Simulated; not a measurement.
# r2SCAN/6-31G(d) (spherical functions) run of C5H11Cl (1-chloro-3-methylbutane)

What is the electronic atomisation energy of C5H11Cl (1-chloro-3-methylbutane) at r2SCAN/6-31G* (spherical functions)? 

The results are computed with an electronic-structure code.

32 further runs of the same task are left out: 32 set aside as unsound or not needed. Runs told in other sessions of the task aren't counted.

### 1 Starting point

The species is C5H11Cl (17 atoms), meant as a singlet with charge 0. SMILES: `CC(C)CCCl`. The shape is that of a PBE0-D4/def2-TZVP optimisation. This is one conformer, not always the lowest.

Bond lengths: C1–C2 1.521 Å, C2–C3 1.521 Å, C2–C4 1.526 Å, C4–C5 1.511 Å, C5–Cl6 1.790 Å, C1–H7 1.093 Å, C1–H8 1.095 Å, C1–H9 1.093 Å, C2–H10 1.096 Å, C3–H11 1.095 Å, C3–H12 1.093 Å, C3–H13 1.092 Å, C4–H14 1.099 Å, C4–H15 1.095 Å, C5–H16 1.089 Å, C5–H17 1.089 Å. Some angles: C1–C2–C3 110.9°, C1–C2–C4 109.8°, C3–C2–C4 112.3°, C2–C4–C5 116.0°, C4–C5–Cl6 112.3°, C1–C2–H10 108.2°, C3–C2–H10 108.1°, C4–C2–H10 107.5°, C2–C1–H7 111.4°, C2–C1–H8 110.9°.

### 2 A single-point energy at r2SCAN/6-31G(d) (spherical functions)

input.yaml

```yaml
crystal:
  periodic: [false, false, false]
  atoms:
    - {symbol: C, position_ang: [-0.896880, -1.705110, -0.179170]}
    - {symbol: C, position_ang: [-0.307580, -0.397520, 0.328420]}
    - {symbol: C, position_ang: [1.055590, -0.627420, 0.963920]}
    - {symbol: C, position_ang: [-0.252460, 0.619050, -0.807720]}
    - {symbol: C, position_ang: [0.283370, 1.984940, -0.448640]}
    - {symbol: Cl, position_ang: [-0.706660, 2.796130, 0.802670]}
    - {symbol: H, position_ang: [-1.886120, -1.552830, -0.618660]}
    - {symbol: H, position_ang: [-0.255810, -2.150630, -0.947000]}
    - {symbol: H, position_ang: [-0.997900, -2.432310, 0.630000]}
    - {symbol: H, position_ang: [-0.977790, 0.003770, 1.096990]}
    - {symbol: H, position_ang: [1.782580, -0.968650, 0.219060]}
    - {symbol: H, position_ang: [0.995070, -1.393480, 1.740590]}
    - {symbol: H, position_ang: [1.449030, 0.277500, 1.432190]}
    - {symbol: H, position_ang: [0.391220, 0.226790, -1.607510]}
    - {symbol: H, position_ang: [-1.251510, 0.733600, -1.240160]}
    - {symbol: H, position_ang: [0.279160, 2.647430, -1.313130]}
    - {symbol: H, position_ang: [1.296680, 1.938760, -0.051870]}
basis:
  gaussian: {orbitals: 6-31G_st_-spherical.json}
magnetization: {spin_polarized: false, initial_magnetization: 0}
hamiltonian: {xc: {name: r2SCAN}}
accuracy: high
output: {orbitals: {seedname: orbitals}}
```

The basis set 6-31G* is read from a file made from the Basis Set Exchange's data (not shown).

Run with:

```
dft run input.yaml --threads 1 --pin off --max-ram 3480MiB --events-out events.jsonl --progress --plain --runs-dir runs
```

What it wrote:

```text
Warning: RAYON_NUM_THREADS=1 ignored (pool sized by the plan → 1); use --threads N
Functional definition: r2SCAN
  name "r2SCAN"
  parameter k0 = 0.174
  parameter k1 = 0.065
  parameter a1 = 4.9479
  exchange = r2scan_x(k0 = k0, k1 = k1, a1 = a1)
  correlation = r2scan_c
2820 factors; integrals over basis functions are off by at most 5.3e-9 eV
mean field evaluation 1: about -17873.0176 eV, gradient 6.2e1 eV
mean field evaluation 2: about -17865.5016 eV, gradient 8.1e1 eV
mean field evaluation 4: about -17882.7099 eV, gradient 3.1e0 eV
mean field evaluation 8: about -17882.7244 eV, gradient 7.6e-2 eV
mean field evaluation 16: about -17882.7244 eV, gradient 3.8e-6 eV
mean field -17882.72441343 eV, -657.1780008476 hartree, gradient 8.2e-8 eV, S^2 0.000000; 0 other end points of the search recorded, 0 dependent functions left out
reference -17882.72441408 eV, -657.1780008713 hartree; 29, 29 occupied and 81, 81 virtual orbitals, 2820 factors
Total energy: -17882.72441408 eV, -657.1780008713 hartree
```

Wall time 23 s (1 thread of Intel Xeon Platinum 8259CL at 2.50GHz (Skylake/Cascade Lake), shared host); peak memory 0.48 GiB.

### 3 The C atom at the same level

in.yaml

```yaml
crystal:
  periodic: [false, false, false]
  atoms:
    - {symbol: C, position_ang: [0.000000, 0.000000, 0.000000]}
basis:
  gaussian:
    orbitals: 6-31G_st_-spherical.json
magnetization:
  spin_polarized: true
  initial_magnetization: 2
hamiltonian:
  xc: {name: r2SCAN}
accuracy: high
```

The basis set 6-31G* is read from a file made from the Basis Set Exchange's data (not shown).

Run the same way, it converges to -37.81920 Eh (log not shown).

### 4 The Cl atom at the same level

input.yaml

```yaml
basis:
  gaussian:
    orbitals: 6-31G_st_-spherical.json
crystal:
  periodic: [false, false, false]
  atoms:
    - {symbol: Cl, position_ang: [0.000000, 0.000000, 0.000000]}
magnetization:
  spin_polarized: true
  initial_magnetization: 1
hamiltonian:
  xc: {name: r2SCAN}
accuracy: high
```

The basis set 6-31G* is read from a file made from the Basis Set Exchange's data (not shown).

Run with:

```
dft run input.yaml --threads 1 --pin off --max-ram 3480MiB --events-out events.jsonl --progress --plain --runs-dir runs
```

What it wrote, shortened:

```text
Warning: RAYON_NUM_THREADS=1 ignored (pool sized by the plan → 1); use --threads N
[... 7 set-up lines as earlier in the session ...]
140 factors; integrals over basis functions are off by at most 3.1e-9 eV
mean field evaluation 1: about -12519.4607 eV, gradient 3.4e0 eV
mean field evaluation 2: about -12519.5309 eV, gradient 1.2e0 eV
mean field evaluation 4: about -12519.5396 eV, gradient 1.8e-2 eV
mean field evaluation 8: about -12519.5409 eV, gradient 1.2e-3 eV
mean field evaluation 16: about -12519.3491 eV, gradient 5.3e0 eV
mean field evaluation 32: about -12519.5409 eV, gradient 3.5e-9 eV
mean field -12519.54090058 eV, -460.0846420466 hartree, gradient 3.5e-9 eV, S^2 0.752929; 1 other end points of the search recorded, 0 dependent functions left out
reference -12519.54090130 eV, -460.0846420733 hartree; 9, 8 occupied and 9, 10 virtual orbitals, 140 factors
Total energy: -12519.54090130 eV, -460.0846420733 hartree
```

Wall time 2.5 s (1 thread of Intel Xeon Platinum 8259CL at 2.50GHz (Skylake/Cascade Lake), shared host); peak memory 0.14 GiB.

### 5 The H atom

run.yaml

```yaml
crystal:
  periodic: [false, false, false]
  atoms:
    - {symbol: H, position_ang: [0.000000, 0.000000, 0.000000]}
basis:
  gaussian: {orbitals: "6-31G*"}
magnetization: {spin_polarized: true, initial_magnetization: 1}
hamiltonian: {xc: {name: r2SCAN}}
accuracy: high
```

Run with:

```
dft run run.yaml --threads 1 --pin off --max-ram 3480MiB --events-out events.jsonl --progress --plain --runs-dir runs
```

What it wrote, shortened:

```text
Warning: RAYON_NUM_THREADS=1 ignored (pool sized by the plan → 1); use --threads N
[... 7 set-up lines as earlier in the session ...]
3 factors; integrals over basis functions are off by at most 5.4e-10 eV
mean field evaluation 1: about -13.5583 eV, gradient 1.1e-1 eV
mean field evaluation 2: about -13.5574 eV, gradient 9.2e-2 eV
mean field evaluation 4: about -13.5574 eV, gradient 4.8e-4 eV
mean field evaluation 8: about -13.5574 eV, gradient 5.0e-9 eV
mean field -13.55743762 eV, -0.4982266430 hartree, gradient 5.0e-9 eV, S^2 0.750000; 0 other end points of the search recorded, 0 dependent functions left out
reference -13.55743811 eV, -0.4982266610 hartree; 1, 0 occupied and 1, 2 virtual orbitals, 3 factors
Total energy: -13.55743811 eV, -0.4982266610 hartree
```

Wall time 0.42 s (1 thread of Intel Xeon Platinum 8259CL at 2.50GHz (Skylake/Cascade Lake), shared host).

### 6 What came out

At r2SCAN/6-31G* (spherical functions):

| quantity | value |
| --- | --- |
| molecule: total energy | -657.17800 Eh |
| molecule: HOMO energy | -7.05 eV |
| molecule: LUMO energy | 0.47 eV |
| molecule: HOMO–LUMO gap | 7.52 eV |
| C atom: total energy | -37.81920 Eh |
| C atom: ⟨S²⟩ | 2.004 |
| Cl atom: total energy | -460.08464 Eh |
| Cl atom: ⟨S²⟩ | 0.753 |
| H atom: total energy | -0.49823 Eh |
| H atom: ⟨S²⟩ | 0.750 |
| electronic atomisation energy | 68.487 eV |

**Reading.** Taking the molecule apart into free atoms costs 68.49 eV (6608 kJ/mol), before zero-point energy and without spin-orbit coupling.
